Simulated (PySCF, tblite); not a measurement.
**C₃H₃Cl₂FGe: geometry, infrared bands and NMR shifts**

Aim: predict the infrared bands and NMR shifts of C₃H₃Cl₂FGe (`FC(Cl)(Cl)C#[C][GeH3]`).

The runs use tblite 0.8.0 and PySCF 2.14.0, with density-fitted response routines of our own; the level of theory stands in each step. All values are computed, except where a source is named. Atoms count from 0, in the outputs and in this text.

### 1 Starting geometry

10 atoms, charge 0, multiplicity 1; geometry from: force field or distance geometry start.

Bonds of the start (Å): F0–C1 1.39, C1–Cl2 1.80, C1–Cl3 1.78, C1–C4 1.46, C4–C5 1.21, C5–Ge6 1.89, Ge6–H7 1.56, Ge6–H8 1.55, Ge6–H9 1.54.

### 2 Relaxing the molecule with GFN2-xTB

The job: settings as JSON, then the geometry in Å.

```
{"job": {"kind": "relax", "xc": "GFN2-xTB", "basis": "xTB"}, "charge": 0, "multiplicity": 1}
F      2.754000    -0.927100    -0.796000
C      2.221100     0.014800     0.070300
Cl     2.756300    -0.379300     1.739200
Cl     2.814000     1.636000    -0.372400
C      0.763400    -0.016100     0.016800
C     -0.444300    -0.035600    -0.051600
Ge    -2.329300    -0.063400    -0.143900
H     -2.912000     0.221700     1.269900
H     -2.794100    -1.464600    -0.625400
H     -2.820200     1.018200    -1.129400
```

The run is started by

```console
$ OMP_NUM_THREADS=1 python probes_run.py task.json out
```

The driver reads the jobs from task.json and runs them one after another.

What it wrote:

```text
step      E/eV     max force
  0    -642.74813    1.169
  1    -642.80558    0.633
  2    -642.81114    2.990
  3    -642.85039    0.666
  4    -642.85732    0.362
  5    -642.86381    0.135
  6    -642.86453    0.090
  7    -642.86519    0.052
  8    -642.86551    0.050
  9    -642.86605    0.073
 10    -642.86661    0.075
 11    -642.86707    0.057
 12    -642.86728    0.041
 13    -642.86737    0.037
 14    -642.86742    0.022
 15    -642.86745    0.015
 16    -642.86747    0.016
 17    -642.86748    0.017
 18    -642.86749    0.014
 19    -642.86750    0.010
 20    -642.86751    0.011
 21    -642.86752    0.008
```

The steps of the relaxation:

| step | energy from step 0 (eV) | largest force (eV/Å) |
| --- | --- | --- |
| 0 | 0.0000 | 1.1692 |
| 1 | -0.0575 | 0.6330 |
| 2 | -0.0630 | 2.9905 |
| 3 | -0.1023 | 0.6663 |
| 4 | -0.1092 | 0.3621 |
| 5 | -0.1157 | 0.1348 |
| 6 | -0.1164 | 0.0896 |
| 7 | -0.1171 | 0.0520 |
| 8 | -0.1174 | 0.0503 |
| 9 | -0.1179 | 0.0726 |
| 10 | -0.1185 | 0.0754 |
| 11 | -0.1189 | 0.0571 |
| 12 | -0.1192 | 0.0411 |
| 13 | -0.1192 | 0.0366 |
| 14 | -0.1193 | 0.0217 |
| 15 | -0.1193 | 0.0150 |
| 16 | -0.1193 | 0.0164 |
| 17 | -0.1194 | 0.0168 |
| 18 | -0.1194 | 0.0140 |
| 19 | -0.1194 | 0.0105 |
| 20 | -0.1194 | 0.0108 |
| 21 | -0.1194 | 0.0077 |

Close pairs (by a distance rule), those that changed most:

| bond | before (Å) | after (Å) | change (Å) |
| --- | --- | --- | --- |
| Ge6–H7 | 1.556 | 1.487 | -0.068 |
| Ge6–H8 | 1.553 | 1.487 | -0.066 |
| Ge6–H9 | 1.543 | 1.487 | -0.056 |
| F0–C1 | 1.386 | 1.351 | -0.035 |
| C1–C4 | 1.459 | 1.440 | -0.019 |
| C5–Ge6 | 1.887 | 1.900 | +0.012 |
| C1–Cl3 | 1.782 | 1.794 | +0.012 |
| C4–C5 | 1.210 | 1.206 | -0.004 |

The next job starts from the end point, and lists it.

### 3 Harmonic vibrations with GFN2-xTB

The job: settings as JSON, then the geometry in Å.

```
{"job": {"kind": "ir", "xc": "GFN2-xTB", "basis": "xTB"}, "charge": 0, "multiplicity": 1}
F      2.746100    -0.895645    -0.771168
C      2.184346     0.002097     0.067493
Cl     2.735950    -0.389804     1.729133
Cl     2.798530     1.625657    -0.386142
C      0.746174    -0.019649     0.003142
C     -0.458427    -0.033384    -0.048863
Ge    -2.355618    -0.065318    -0.138549
H     -2.866077     0.211380     1.230755
H     -2.750453    -1.420197    -0.607246
H     -2.771643     0.989518    -1.101084
```

What it wrote:

```text
mode    cm-1     km/mol
  1       7.9      0.01
  2      59.2      0.01
  3      73.2      0.10
  4     176.6      1.44
  5     176.7      1.41
  6     228.0      9.79
  7     248.2      5.50
  8     319.9     11.97
  9     420.4      7.94
 10     424.4      3.18
 11     474.7      3.37
 12     553.1     94.32
 13     554.3     98.10
 14     638.3      8.37
 15     678.2     47.93
 16     748.6    411.55
 17     825.6     94.33
 18     826.5     94.47
 19     939.6    116.18
 20    1125.7    106.03
 21    2054.7     97.36
 22    2126.3    332.79
 23    2128.3    336.32
 24    2288.5      1.25
```

Hardware: 1 thread of Arm Neoverse N1, shared host.

Which atoms move in the most intense modes:

| cm⁻¹ | km/mol | atoms |
| --- | --- | --- |
| 554 | 98.1 | H8 42 %, H7 30 %, C5 12 %, H9 12 % |
| 749 | 411.6 | H7 32 %, H8 32 %, H9 32 % |
| 826 | 94.5 | H9 52 %, H8 31 %, H7 16 % |
| 940 | 116.2 | C1 56 %, F0 29 % |
| 1126 | 106.0 | C1 68 %, C5 16 % |
| 2055 | 97.4 | H9 34 %, H7 34 %, H8 32 % |
| 2126 | 332.8 | H9 55 %, H7 42 % |
| 2128 | 336.3 | H8 66 %, H7 23 % |

### 4 Shielding tensors: PBE0/pcSseg-1

Same as in step 3 but for these lines:

```diff
@@ -1,2 +1,2 @@
-{"job": {"kind": "ir", "xc": "GFN2-xTB", "basis": "xTB"}, "charge": 0, "multiplicity": 1}
+{"job": {"kind": "nmr", "xc": "PBE0", "basis": "pcSseg-1"}, "charge": 0, "multiplicity": 1}
 F      2.746100    -0.895645    -0.771168
```

Level: GIAO PBE0/pcSseg-1 NMR shielding, non-relativistic, gas phase.

What it wrote:

```text
coarse grid: 48304 points
cycle   1  E = -3212.0354258431  dE =  3.481e-01  |g| = 1.135e+00  |ddm| = 3.778e+00
cycle   2  E = -3211.7791638950  dE =  2.563e-01  |g| = 1.599e+00  |ddm| = 2.325e+00
cycle   3  E = -3212.1684275746  dE = -3.893e-01  |g| = 3.633e-01  |ddm| = 1.583e+00
cycle   4  E = -3212.1934777082  dE = -2.505e-02  |g| = 1.436e-01  |ddm| = 3.907e-01
cycle   5  E = -3212.1979409777  dE = -4.463e-03  |g| = 4.407e-02  |ddm| = 1.184e-01
cycle   6  E = -3212.1983248375  dE = -3.839e-04  |g| = 4.548e-03  |ddm| = 4.280e-02
cycle   7  E = -3212.1983278687  dE = -3.031e-06  |g| = 1.424e-03  |ddm| = 5.647e-03
final grid: 97880 points
cycle   8  E = -3212.1983519420  dE =  1.190e-07  |g| = 1.650e-03  |ddm| = 4.476e-03
cycle   9  E = -3212.1983512576  dE =  6.844e-07  |g| = 2.418e-03  |ddm| = 4.570e-03
cycle  10  E = -3212.1983523904  dE = -1.133e-06  |g| = 6.082e-04  |ddm| = 2.731e-03
cycle  11  E = -3212.1983524749  dE = -8.452e-08  |g| = 1.042e-04  |ddm| = 5.060e-04
cycle  12  E = -3212.1983524772  dE = -2.270e-09  |g| = 8.890e-06  |ddm| = 9.738e-05
cycle  13  E = -3212.1983524772  dE = -2.183e-11  |g| = 1.431e-06  |ddm| = 1.031e-05
converged SCF energy = -3212.1983524772

GIAO shielding tensors (ppm)
atom      isotropic    diamagn.    paramagn.     s11        s22        s33       span
  0 F      218.314     470.659    -252.345    146.067    236.790    272.085    126.019
  1 C       67.654     231.308    -163.654     43.981     70.761     88.219     44.238
  2 Cl     439.843    1145.123    -705.280    106.803    233.739    978.986    872.183
  3 Cl     439.411    1145.125    -705.714    106.265    233.127    978.842    872.577
  4 C       81.057     266.508    -185.451    -29.887    -18.448    291.505    321.393
  5 C       86.328     265.637    -179.309     16.668     28.829    213.487    196.818
  6 Ge    1609.768    2755.003   -1145.235   1586.343   1589.675   1653.285     66.942
  7 H       27.686      27.622       0.064     20.606     23.116     39.336     18.730
  8 H       27.704      27.552       0.152     20.603     23.001     39.509     18.906
  9 H       27.687      27.586       0.101     20.571     23.066     39.425     18.854
```

Wall time 44 s (1 thread of Arm Neoverse N1, shared host); peak memory 0.84 GiB.

Shifts follow as δ = σ(reference) − σ, with reference shieldings (ppm) from runs at the same level and on the same kind of geometry: 1H TMS 31.72, 13C TMS 186.9, 19F CFCl3 170.9, 73Ge GeMe4 1331, 35Cl HCl 950. The references are single molecules in the gas phase, so shifts against H2O, NH3, PH3, H3PO4 or CFCl3 are not on the usual liquid scales and can be off by tens of ppm. Atoms listed in one row are averaged.

| atoms | environment | σ (ppm) | δ (ppm) |
| --- | --- | --- | --- |
| C1 | propargylic fully substituted sp3 carbon bonded to 2 Cl and F | 67.7 | 119.3 |
| C4 | alkyne carbon | 81.1 | 105.9 |
| C5 | alkyne carbon | 86.3 | 100.6 |
| H7, H8, H9 | hydrogen on a germanium bonded to C | 27.69 | 4.02 |
| F0 | fluorine on an sp3 carbon | 218.3 | -47.4 |
| Cl2, Cl3 | chlorine bonded to C | 440 | 510 |
| Ge6 | germanium bonded to C, 3 H | 1610 | -279 |

Charges from the same density, by scheme (e):

| atoms | Mulliken | IAO | Hirshfeld | ESP fit |
| --- | --- | --- | --- | --- |
| F0 | -0.23 | -0.25 | -0.08 | 0.02 |
| C1 | -0.08 | 0.30 | 0.16 | -0.29 |
| Cl2, Cl3 | -0.01 | -0.04 | -0.04 | 0.04 |
| C4 | 0.22 | -0.06 | -0.08 | 0.24 |
| C5 | -0.29 | -0.25 | -0.12 | -0.29 |
| Ge6 | 0.36 | 0.55 | 0.36 | 0.35 |

Mayer bond orders: F0–C1 0.97, C1–Cl2 1.10, C1–Cl3 1.10, C1–C4 0.72, C4–C5 2.62, C5–Ge6 0.81.

### 5 Summary of results

| quantity | value |
| --- | --- |
| strongest single infrared mode (GFN2-xTB) | 749 cm⁻¹, 412 km/mol |
| zero-point energy (GFN2-xTB) | 25.9 kcal/mol |
| 13C shifts against TMS (PBE0/pcSseg-1) | 119.3, 105.9, 100.6 ppm |
| 1H shifts against TMS (PBE0/pcSseg-1, means over atoms taken as alike) | 4.02 ppm |
| 19F shifts against CFCl3 (PBE0/pcSseg-1) | -47.4 ppm |
| 35Cl shifts against HCl (PBE0/pcSseg-1, means over atoms taken as alike) | 510 ppm |
| 73Ge shifts against GeMe4 (PBE0/pcSseg-1) | -279 ppm |

In words: Over 21 steps the energy fell by 0.119 eV; of the close pairs, Ge6–H7 changed most, 1.556 to 1.487 Å. All 24 modes are real, so the xTB geometry is a minimum. The strongest single mode, at 749 cm⁻¹, has its largest shares on H7, H8 and H9 (the list is cut at 3 atoms). GFN2-xTB is a fitted tight-binding method: band positions and strengths are rough. Its intensities can rank the bands wrongly. C1 stands next to heavy halogen, whose spin-orbit shielding this run leaves out, so the computed shift lies too far downfield, most of all for carbon beside Br or I. At PBE0/pcSseg-1: The largest span, 872 ppm, is at Cl2, Cl3, where the paramagnetic term is -705 ppm. Spin-orbit coupling is left out, which matters for shieldings and couplings at and beside the heavy atoms.
